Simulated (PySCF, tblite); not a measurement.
**C₈H₁₁BS: geometry, infrared bands and NMR shifts**

What infrared bands and NMR shifts should C₈H₁₁BS (`B(CC1CC1)c1cccs1`) show?

Programs: tblite 0.8.0 and PySCF 2.14.0, with density-fitted response routines of our own. Each step states its level of theory. These are calculated values for one molecule in the gas phase, unless marked as measured. Atoms count from 0, in the outputs and in this text.

### 1 Starting geometry

21 atoms, charge 0, multiplicity 1; geometry from: force field or distance geometry start.

Bonds of the start (Å): B0–C1 1.60, C1–C2 1.51, C2–C3 1.51, C3–C4 1.54, B0–C5 1.55, C5–C6 1.37, C6–C7 1.35, C7–C8 1.37, C8–S9 1.63, C4–C2 1.52, S9–C5 1.79, B0–H10 1.17, C1–H11 1.10, C1–H12 1.10, C2–H13 1.11, C3–H14 1.12, C3–H15 1.10, C4–H16 1.11, C4–H17 1.10, C6–H18 1.12, C7–H19 1.11, C8–H20 1.09.

### 2 Optimising the geometry with GFN2-xTB

The job: settings as JSON, then the geometry in Å.

```
{"job": {"kind": "relax", "xc": "GFN2-xTB", "basis": "xTB"}, "charge": 0, "multiplicity": 1}
B     -0.041900    -1.757800    -0.699200
C     -1.509600    -1.181400    -0.424900
C     -1.356600     0.317600    -0.360500
C     -2.544300     1.213100    -0.121900
C     -1.556900     0.915800     1.018200
C      1.177500    -0.814900    -0.535300
C      1.906400    -0.629900     0.604000
C      2.941300     0.230100     0.544900
C      3.159100     0.828200    -0.664300
S      2.017400     0.275400    -1.683500
H      0.094300    -2.922000    -0.635200
H     -1.929600    -1.504600     0.540100
H     -2.138700    -1.492000    -1.276600
H     -0.481800     0.689000    -0.935900
H     -2.469100     2.198300    -0.639300
H     -3.564700     0.814000     0.020300
H     -2.015700     0.307200     1.818600
H     -0.870000     1.700100     1.356300
H      1.640300    -1.173900     1.540700
H      3.596300     0.450700     1.414500
H      3.937500     1.553900    -0.881200
```

Run with:

```sh
OMP_NUM_THREADS=1 python probes_run.py task.json out
```

The driver reads the jobs from task.json and runs them one after another.

What it wrote:

```text
step      E/eV     max force
  0    -737.98546    4.178
  1    -738.44284    1.611
  2    -738.56650    0.748
  3    -738.65713    0.594
  4    -738.69308    0.577
  5    -738.73347    0.372
  6    -738.75840    0.322
  7    -738.78022    0.310
  8    -738.79714    0.291
  9    -738.81228    0.276
 10    -738.82571    0.292
 11    -738.83602    0.284
 12    -738.84492    0.225
 13    -738.85497    0.240
 14    -738.86576    0.237
 15    -738.87464    0.201
 16    -738.88102    0.197
 17    -738.88700    0.178
 18    -738.89446    0.184
 19    -738.90299    0.208
 20    -738.91110    0.224
 21    -738.91794    0.192
 22    -738.92332    0.140
 23    -738.92709    0.134
 24    -738.92949    0.099
 25    -738.93113    0.090
 26    -738.93262    0.101
 27    -738.93420    0.095
 28    -738.93573    0.102
 29    -738.93697    0.072
 30    -738.93800    0.072
 31    -738.93904    0.075
 32    -738.94036    0.095
 33    -738.94211    0.118
 34    -738.94448    0.114
 35    -738.94758    0.155
 36    -738.95119    0.183
 37    -738.95457    0.139
 38    -738.95731    0.121
 39    -738.95978    0.138
 40    -738.96254    0.152
 41    -738.96608    0.167
 42    -738.97038    0.181
 43    -738.97524    0.176
 44    -738.98093    0.228
 45    -738.98771    0.265
 46    -738.99341    0.289
 47    -738.99951    0.247
 48    -739.00483    0.164
 49    -739.00918    0.140
 50    -739.01212    0.147
 51    -739.01775    0.148
 52    -739.02228    0.133
 53    -739.02568    0.099
 54    -739.02778    0.097
 55    -739.02935    0.099
 56    -739.03104    0.126
 57    -739.03312    0.111
 58    -739.03626    0.097
 59    -739.03830    0.118
 60    -739.04148    0.128
 61    -739.04527    0.126
 62    -739.04944    0.126
 63    -739.05309    0.115
 64    -739.05614    0.111
 65    -739.05847    0.197
 66    -739.06179    0.122
 67    -739.06661    0.193
 68    -739.07086    0.274
 69    -739.07608    0.209
 70    -739.08088    0.196
 71    -739.08349    0.092
 72    -739.08554    0.125
 73    -739.08819    0.149
 74    -739.09112    0.153
 75    -739.09414    0.117
 76    -739.09621    0.094
 77    -739.09835    0.085
 78    -739.09948    0.066
 79    -739.10010    0.053
 80    -739.10057    0.046
 81    -739.10119    0.068
 82    -739.10194    0.058
 83    -739.10273    0.055
 84    -739.10332    0.060
 85    -739.10394    0.064
 86    -739.10462    0.053
 87    -739.10532    0.060
 88    -739.10604    0.056
 89    -739.10681    0.057
 90    -739.10757    0.059
 91    -739.10819    0.053
 92    -739.10867    0.058
 93    -739.10907    0.045
 94    -739.10946    0.040
 95    -739.10977    0.035
 96    -739.11000    0.029
 97    -739.11020    0.033
 98    -739.11046    0.036
 99    -739.11084    0.048
100    -739.11135    0.058
101    -739.11190    0.050
102    -739.11245    0.054
103    -739.11303    0.061
104    -739.11377    0.066
105    -739.11474    0.069
106    -739.11595    0.071
107    -739.11732    0.065
108    -739.11892    0.087
109    -739.11940    0.153
110    -739.12223    0.171
111    -739.12457    0.105
112    -739.12830    0.110
113    -739.13083    0.134
114    -739.13243    0.120
115    -739.13460    0.137
116    -739.13626    0.090
117    -739.13657    0.235
118    -739.13954    0.103
119    -739.14129    0.089
120    -739.14429    0.144
121    -739.14535    0.104
122    -739.14648    0.083
123    -739.14768    0.073
124    -739.14880    0.091
125    -739.15033    0.083
126    -739.15192    0.101
127    -739.15369    0.091
128    -739.15518    0.066
129    -739.15610    0.078
130    -739.15701    0.068
131    -739.15786    0.091
132    -739.15875    0.092
133    -739.15968    0.082
134    -739.16083    0.081
135    -739.16214    0.094
136    -739.16333    0.100
137    -739.16449    0.099
138    -739.16590    0.082
139    -739.16752    0.134
140    -739.16927    0.093
141    -739.17088    0.084
142    -739.17258    0.074
143    -739.17379    0.076
144    -739.17498    0.078
145    -739.17578    0.063
146    -739.17634    0.063
147    -739.17660    0.054
148    -739.17703    0.048
149    -739.17726    0.026
150    -739.17742    0.044
151    -739.17758    0.038
152    -739.17775    0.029
153    -739.17792    0.036
154    -739.17806    0.028
155    -739.17820    0.029
156    -739.17839    0.039
157    -739.17870    0.043
158    -739.17909    0.050
159    -739.17950    0.044
160    -739.17990    0.063
161    -739.18036    0.051
162    -739.18078    0.081
163    -739.18139    0.058
164    -739.18191    0.050
165    -739.18251    0.040
166    -739.18288    0.056
167    -739.18341    0.046
168    -739.18372    0.057
169    -739.18408    0.056
170    -739.18442    0.048
171    -739.18484    0.062
172    -739.18524    0.041
173    -739.18558    0.047
174    -739.18577    0.029
175    -739.18596    0.031
176    -739.18618    0.028
177    -739.18633    0.038
178    -739.18641    0.030
179    -739.18653    0.022
180    -739.18662    0.018
181    -739.18673    0.018
182    -739.18685    0.020
183    -739.18698    0.031
184    -739.18713    0.034
185    -739.18729    0.045
186    -739.18739    0.027
187    -739.18751    0.046
188    -739.18766    0.042
189    -739.18799    0.033
190    -739.18826    0.045
191    -739.18858    0.050
192    -739.18888    0.057
193    -739.18920    0.054
194    -739.18953    0.055
195    -739.18991    0.053
196    -739.19028    0.040
197    -739.19065    0.061
198    -739.19108    0.043
199    -739.19178    0.039
200    -739.19227    0.039
201    -739.19277    0.041
202    -739.19322    0.042
203    -739.19355    0.045
204    -739.19372    0.044
205    -739.19388    0.038
206    -739.19405    0.022
207    -739.19417    0.017
208    -739.19427    0.018
209    -739.19431    0.014
210    -739.19435    0.009
```

The steps of the relaxation: (not every step is listed)

| step | energy from step 0 (eV) | largest force (eV/Å) |
| --- | --- | --- |
| 0 | 0.0000 | 4.1776 |
| 1 | -0.4574 | 1.6106 |
| 2 | -0.5810 | 0.7483 |
| 3 | -0.6717 | 0.5936 |
| 4 | -0.7076 | 0.5770 |
| 5 | -0.7480 | 0.3718 |
| 6 | -0.7729 | 0.3221 |
| 7 | -0.7948 | 0.3101 |
| 8 | -0.8117 | 0.2913 |
| 27 | -0.9487 | 0.0948 |
| 46 | -1.0080 | 0.2885 |
| 65 | -1.0730 | 0.1974 |
| 84 | -1.1179 | 0.0598 |
| 103 | -1.1276 | 0.0609 |
| 122 | -1.1610 | 0.0831 |
| 141 | -1.1854 | 0.0841 |
| 160 | -1.1944 | 0.0627 |
| 179 | -1.2011 | 0.0216 |
| 198 | -1.2056 | 0.0434 |
| 205 | -1.2084 | 0.0383 |
| 206 | -1.2086 | 0.0220 |
| 207 | -1.2087 | 0.0169 |
| 208 | -1.2088 | 0.0179 |
| 209 | -1.2088 | 0.0144 |
| 210 | -1.2089 | 0.0088 |

Close pairs (by a distance rule), those that changed most:

| bond | before (Å) | after (Å) | change (Å) |
| --- | --- | --- | --- |
| C8–S9 | 1.627 | 1.708 | +0.080 |
| C6–C7 | 1.347 | 1.402 | +0.055 |
| C5–S9 | 1.792 | 1.748 | -0.045 |
| C6–H18 | 1.115 | 1.076 | -0.039 |
| C3–C4 | 1.537 | 1.500 | -0.038 |
| C3–H14 | 1.115 | 1.080 | -0.036 |
| C7–H19 | 1.111 | 1.076 | -0.035 |
| C2–H13 | 1.111 | 1.084 | -0.027 |

The end geometry stands in the next job.

### 3 Harmonic vibrations with GFN2-xTB

The job: settings as JSON, then the geometry in Å.

```
{"job": {"kind": "ir", "xc": "GFN2-xTB", "basis": "xTB"}, "charge": 0, "multiplicity": 1}
B      0.010939    -1.576437    -0.053402
C     -1.440933    -1.030899    -0.353967
C     -1.633178     0.449952    -0.589451
C     -2.959309     1.086712    -0.296861
C     -1.775917     1.381886     0.575514
C      1.289619    -0.747574     0.026003
C      2.549496    -1.232401     0.315217
C      3.562404    -0.263285     0.332143
C      3.082537     0.982169     0.051663
S      1.398342     0.977942    -0.230422
H      0.122439    -2.731139     0.135087
H     -2.090030    -1.336713     0.473659
H     -1.831645    -1.574045    -1.223419
H     -1.098473     0.829467    -1.452366
H     -3.320798     1.865136    -0.951790
H     -3.744349     0.464829     0.107970
H     -1.757982     0.956084     1.567771
H     -1.324081     2.360391     0.517019
H      2.726520    -2.275364     0.512375
H      4.596666    -0.473497     0.539987
H      3.628814     1.903729    -0.003199
```

What it wrote:

```text
mode    cm-1     km/mol
  1      31.1      0.07
  2      64.2      0.82
  3      93.3      1.01
  4     116.8      0.33
  5     179.1      0.56
  6     204.3      0.41
  7     295.0      0.80
  8     347.4      1.95
  9     437.6      0.03
 10     486.9      0.74
 11     538.7      0.34
 12     593.5      5.13
 13     612.3      3.50
 14     648.4      1.63
 15     733.2     10.13
 16     751.5     10.92
 17     782.0    123.48
 18     793.6      3.16
 19     825.1      5.98
 20     828.1      4.52
 21     858.9      0.31
 22     861.8     14.01
 23     866.4      3.28
 24     935.2      5.97
 25     979.7     10.40
 26    1004.4      2.41
 27    1042.4      0.32
 28    1067.7      4.25
 29    1069.7      0.36
 30    1078.9      1.07
 31    1099.9     25.12
 32    1106.1      4.10
 33    1124.0      0.80
 34    1160.0      0.44
 35    1172.8     25.37
 36    1206.1      1.05
 37    1230.2    207.05
 38    1251.5      0.53
 39    1281.9      4.72
 40    1343.0     68.16
 41    1394.2     10.17
 42    1416.5     98.94
 43    1442.8      0.23
 44    1454.4     11.25
 45    1495.3      1.39
 46    1515.1     56.24
 47    2598.2    164.46
 48    2912.7     37.68
 49    2946.9     26.13
 50    3036.5     38.08
 51    3080.4     26.58
 52    3084.0     13.52
 53    3087.2     31.87
 54    3104.0     70.27
 55    3118.8     13.49
 56    3128.6     38.70
 57    3154.7     11.17
```

Which atoms move in the most intense modes:

| cm⁻¹ | km/mol | atoms |
| --- | --- | --- |
| 782 | 123.5 | B0 27 %, H10 24 %, C1 17 % |
| 1230 | 207.1 | B0 33 %, H19 19 %, C6 10 % |
| 1343 | 68.2 | C7 24 %, C5 19 %, C6 17 %, C8 16 % |
| 1416 | 98.9 | C7 38 %, C6 29 %, C5 14 %, C8 12 % |
| 1515 | 56.2 | C7 25 %, C6 24 %, C5 22 %, C8 20 % |
| 2598 | 164.5 | H10 92 % |
| 3104 | 70.3 | H17 34 %, H14 23 %, H16 18 %, H15 13 % |
| 3129 | 38.7 | H19 47 %, H18 42 % |

### 4 Shielding tensors: PBE0/pcSseg-1

Same as in step 3 but for these lines:

```diff
@@ -1,2 +1,2 @@
-{"job": {"kind": "ir", "xc": "GFN2-xTB", "basis": "xTB"}, "charge": 0, "multiplicity": 1}
+{"job": {"kind": "nmr", "xc": "PBE0", "basis": "pcSseg-1"}, "charge": 0, "multiplicity": 1}
 B      0.010939    -1.576437    -0.053402
```

Level: GIAO PBE0/pcSseg-1 NMR shielding, non-relativistic, gas phase.

What it wrote:

```text
coarse grid: 18224 points
cycle   1  E = -733.7439867565  dE =  1.641e+00  |g| = 4.535e-01  |ddm| = 4.301e+00
cycle   2  E = -733.7203376429  dE =  2.365e-02  |g| = 5.493e-01  |ddm| = 1.020e+00
cycle   3  E = -733.8003102599  dE = -7.997e-02  |g| = 1.172e-01  |ddm| = 6.568e-01
cycle   4  E = -733.8036358482  dE = -3.326e-03  |g| = 4.534e-02  |ddm| = 1.571e-01
cycle   5  E = -733.8041450033  dE = -5.092e-04  |g| = 1.291e-02  |ddm| = 5.195e-02
cycle   6  E = -733.8041852775  dE = -4.027e-05  |g| = 5.710e-03  |ddm| = 2.078e-02
cycle   7  E = -733.8041938516  dE = -8.574e-06  |g| = 1.419e-03  |ddm| = 7.132e-03
final grid: 171712 points
cycle   8  E = -733.8659729545  dE = -5.087e-05  |g| = 1.084e-02  |ddm| = 4.225e-02
cycle   9  E = -733.8659527275  dE =  2.023e-05  |g| = 1.400e-02  |ddm| = 2.367e-02
cycle  10  E = -733.8660031211  dE = -5.039e-05  |g| = 1.449e-03  |ddm| = 1.454e-02
cycle  11  E = -733.8660037032  dE = -5.821e-07  |g| = 4.252e-04  |ddm| = 2.198e-03
cycle  12  E = -733.8660037472  dE = -4.399e-08  |g| = 1.247e-04  |ddm| = 4.753e-04
cycle  13  E = -733.8660037507  dE = -3.511e-09  |g| = 4.058e-05  |ddm| = 1.319e-04
cycle  14  E = -733.8660037511  dE = -3.997e-10  |g| = 1.233e-05  |ddm| = 4.643e-05
converged SCF energy = -733.8660037511

GIAO shielding tensors (ppm)
atom      isotropic    diamagn.    paramagn.     s11        s22        s33       span
  0 B       34.715     189.506    -154.791    -29.502     16.951    116.695    146.197
  1 C      149.013     248.721     -99.708    119.692    157.406    169.941     50.250
  2 C      174.684     247.339     -72.654    144.725    165.728    213.600     68.874
  3 C      176.020     258.536     -82.517    145.194    174.284    208.581     63.388
  4 C      174.988     249.254     -74.267    142.031    175.037    207.895     65.863
  5 C       31.592     258.507    -226.915    -43.533     -2.903    141.213    184.746
  6 C       33.266     251.470    -218.204    -47.664      8.481    138.980    186.644
  7 C       55.120     256.390    -201.270    -27.463     39.913    152.911    180.375
  8 C       36.150     264.990    -228.840    -66.474     30.843    144.080    210.554
  9 S      231.380    1059.457    -828.076     86.283    203.455    404.404    318.121
 10 H       24.548      30.803      -6.255     21.387     24.231     28.025      6.638
 11 H       30.975      31.270      -0.295     25.605     29.889     37.429     11.824
 12 H       29.224      29.315      -0.092     23.901     27.601     36.169     12.268
 13 H       30.484      32.681      -2.197     24.954     28.473     38.025     13.071
 14 H       30.947      31.044      -0.097     24.664     27.266     40.909     16.245
 15 H       31.582      31.901      -0.319     25.439     28.806     40.500     15.060
 16 H       31.737      31.778      -0.041     27.851     28.466     38.895     11.044
 17 H       30.882      31.330      -0.448     25.031     27.778     39.837     14.806
 18 H       23.658      31.281      -7.623     20.634     23.386     26.954      6.319
 19 H       24.253      29.581      -5.328     21.148     24.486     27.124      5.976
 20 H       23.681      31.834      -8.153     21.016     22.783     27.243      6.227
```

It took 2.7 min on 1 thread of Intel Xeon at 2.50GHz, shared host; peak memory 1.1 GiB.

The references, computed at this level on geometries of the same kind, shield at (ppm): 1H TMS 31.72, 13C TMS 186.9, 11B BF3·OEt2 100.1, 33S CS2 504. Their shielding less the atom's gives the shift. The references are single molecules in the gas phase. Atoms listed in one row are averaged.

| atoms | environment | σ (ppm) | δ (ppm) | δ scaled to CDCl3 |
| --- | --- | --- | --- | --- |
| C5 | substituted aromatic carbon next to the ring sulfur | 31.6 | 155.3 | 145.3 |
| C6 | aromatic CH | 33.3 | 153.7 | 148.1 |
| C8 | aromatic CH next to the ring sulfur | 36.1 | 150.8 | 140.8 |
| C7 | aromatic CH | 55.1 | 131.8 | 126.7 |
| C1 | sp3 CH2 bonded to B | 149.0 | 37.9 | 35.1 |
| C2 | three-membered-ring carbon | 174.7 | 12.2 | 10.0 |
| C3, C4 | three-membered-ring carbon | 175.5 | 11.4 | 9.2 |
| H18 | hydrogen on an aromatic CH | 23.66 | 8.06 | 7.70 |
| H20 | hydrogen on an aromatic CH next to the ring sulfur | 23.68 | 8.04 | 7.68 |
| H19 | hydrogen on an aromatic CH | 24.25 | 7.46 | 7.14 |
| H10 | hydrogen on a boron bonded to 2 C | 24.55 | 7.17 | – |
| H11, H12 | hydrogen on an sp3 CH2 bonded to B | 30.10 | 1.62 | 1.63 |
| H13 | hydrogen on a three-membered-ring carbon | 30.48 | 1.23 | 1.27 |
| H14, H17 | hydrogen on a three-membered-ring carbon | 30.91 | 0.80 | 0.86 |
| H15, H16 | hydrogen on a three-membered-ring carbon | 31.66 | 0.06 | 0.16 |
| B0 | boron bonded to 2 C, H | 34.7 | 65.4 | – |
| S9 | aromatic ring sulfur | 231 | 272 | – |

The scaled column applies a straight-line fit of computed shieldings to shifts measured in CDCl3, with any fitted terms for Cl, Br or S neighbours (root-mean-square error 0.16 ppm for H, 1.9 ppm for C).

Charges from the same density, by scheme (e):

| atoms | Mulliken | IAO | Hirshfeld | ESP fit |
| --- | --- | --- | --- | --- |
| B0 | 0.48 | 0.11 | 0.13 | 0.48 |
| C1 | -0.36 | -0.40 | -0.14 | -0.62 |
| C2 | -0.36 | -0.13 | -0.05 | 0.20 |
| C3, C4 | -0.18 | -0.30 | -0.10 | -0.34 |
| C5 | -0.49 | -0.28 | -0.11 | -0.24 |
| C6 | -0.06 | -0.13 | -0.05 | -0.08 |
| C7 | -0.04 | -0.19 | -0.07 | -0.19 |
| C8 | -0.25 | -0.30 | -0.07 | -0.20 |
| S9 | 0.26 | 0.36 | 0.15 | 0.04 |

Mayer bond orders: B0–C1 0.99, C1–C2 1.02, C2–C3 0.97, C3–C4 0.98, B0–C5 0.99, C5–C6 1.51, C6–C7 1.33, C7–C8 1.51, C8–S9 1.24, C4–C2 0.95, S9–C5 1.13.

Ring of atoms C2, C3, C4: NICS(0) -43.7, NICS(1) -8.4, NICS(1)zz -21.9 ppm (means of both faces).

In rings of three or four atoms NICS is ruled by the nearby σ bonds, so it says little on aromaticity.

Ring of atoms C5, C6, C7, C8, S9: NICS(0) -11.6, NICS(1) -11.7, NICS(1)zz -27.9 ppm (means of both faces).

Orbitals, density, ELF and potential are computed afterwards from the orbital file.

Frontier orbitals at PBE0/pcSseg-1, with the share of their density that lies nearest to each atom:

| orbital | energy (eV) | lies on |
| --- | --- | --- |
| HOMO | -7.27 | C5 33 %; C8 26 %; C7 14 % |
| LUMO | -1.75 | B0 29 %; C6, C8 about 14 % each; S9 12 % |

ELF in a plane through or near 11 of the atoms.

Ten even steps from ' ' (0.00) to '@' (1.00):
```
                                                        
                                                        
                                                        
            ..++==                                      
          ..%%@@@@==    ....    ++**                    
          ..%%@@@@**..++##**  ::%%@@::                  
            ::%%++++****%%@@  ..####::..++**--          
      ..--::::##**==##==::%%....======++%%%%==          
      **@@%%**%%##++++::::**  ==##**++::++**::          
      @@@@@@##==++  ==%%##::  ++**--##::==##==          
      **@@%%**%%##++**::++--..++%%**++++@@@@%%..        
        ..  ..++::::%%--@@**##**--**..  ++%%##          
            ..%%%%**==##%%++%%==##**::    ::..          
            **@@@@##  --**..++**==**--                  
            ==@@@@::  @@@@@@++....::..                  
              ..    ..@@@@@@##                          
                      %%@@@@==                          
                      ..====                            
                                                        
                                                        
```
The map spans 14.5 Å across and 10.5 Å up, centred on the molecule. Atoms in the plane (x, y in Å): B0 (-0.3, -1.6), C1 (1.3, -1.3), C3 (3.1, 0.6), C5 (-1.4, -0.5), C6 (-2.7, -0.8), C7 (-3.6, 0.3), C8 (-2.9, 1.5), S9 (-1.2, 1.2), H10 (-0.6, -2.7), H19 (-4.6, 0.3), H20 (-3.2, 2.5).

log10 of the density (e/Å³) in the same plane.

Ten even steps from '0' (-4.0) to '9' (1.4):
```
0000000000000000000000000000
0000000000000000000000000000
0000001221100000000000000000
0000012333222111221100000000
0000134555433323343221100000
0000245776555544554433210000
0001345787777655665555420000
0013456797798655676776531000
0014567777787656777876531000
0024677976777656777876531000
0013567777787656776676531000
0012345788787777775555421000
0001235677677978975443310000
0000134676567877765432100000
0000023554467765554320000000
0000012333356654333210000000
0000000111244432221000000000
0000000001223321100000000000
0000000000011110000000000000
0000000000000000000000000000
```
The map spans 14.5 Å across and 10.5 Å up, centred on the molecule. Atoms in the plane (x, y in Å): B0 (-0.3, -1.6), C1 (1.3, -1.3), C3 (3.1, 0.6), C5 (-1.4, -0.5), C6 (-2.7, -0.8), C7 (-3.6, 0.3), C8 (-2.9, 1.5), S9 (-1.2, 1.2), H10 (-0.6, -2.7), H19 (-4.6, 0.3), H20 (-3.2, 2.5).

On the surface of density 0.002 e/bohr³ the electrostatic potential runs from -0.56 V near C5 to 1.12 V near H20.

### 5 Results

```
                                                               quantity                                               value
                              strongest single infrared mode (GFN2-xTB)                               1230 cm⁻¹, 207 km/mol
                                           zero-point energy (GFN2-xTB)                                      104.5 kcal/mol
13C shifts against TMS (PBE0/pcSseg-1, means over atoms taken as alike)    155.3, 153.7, 150.8, 131.8, 37.9, 12.2, 11.4 ppm
 1H shifts against TMS (PBE0/pcSseg-1, means over atoms taken as alike)  8.06, 8.04, 7.46, 7.17, 1.62, 1.23, 0.80, 0.06 ppm
                            11B shifts against BF3·OEt2 (PBE0/pcSseg-1)                                            65.4 ppm
                                 33S shifts against CS2 (PBE0/pcSseg-1)                                             272 ppm
                                  surface potential, least and greatest                                  -0.56 V and 1.12 V
```

What this shows: The optimisation took 210 steps and gained 1.209 eV; among the close pairs (by a distance rule), C8–S9 changed most, from 1.627 to 1.708 Å. No mode is imaginary among the 57: a minimum at this level. The strongest single mode, at 1230 cm⁻¹, is spread over many atoms; the largest shares are those of B0, H19. Unscaled tight-binding wavenumbers are off by several per cent, some by more. Its intensities can rank the bands wrongly. At PBE0/pcSseg-1: The widest tensor belongs to S9: span 318 ppm, with a paramagnetic part of -828 ppm. NICS(1)zz of -28 ppm above the planar ring from C5 marks a diatropic (aromatic) ring current. At PBE0/pcSseg-1, counted by nearest atom on the grid, the HOMO lies on C5 33 %; C8 26 %, the LUMO on B0 29 %; C6, C8 about 14 % each.
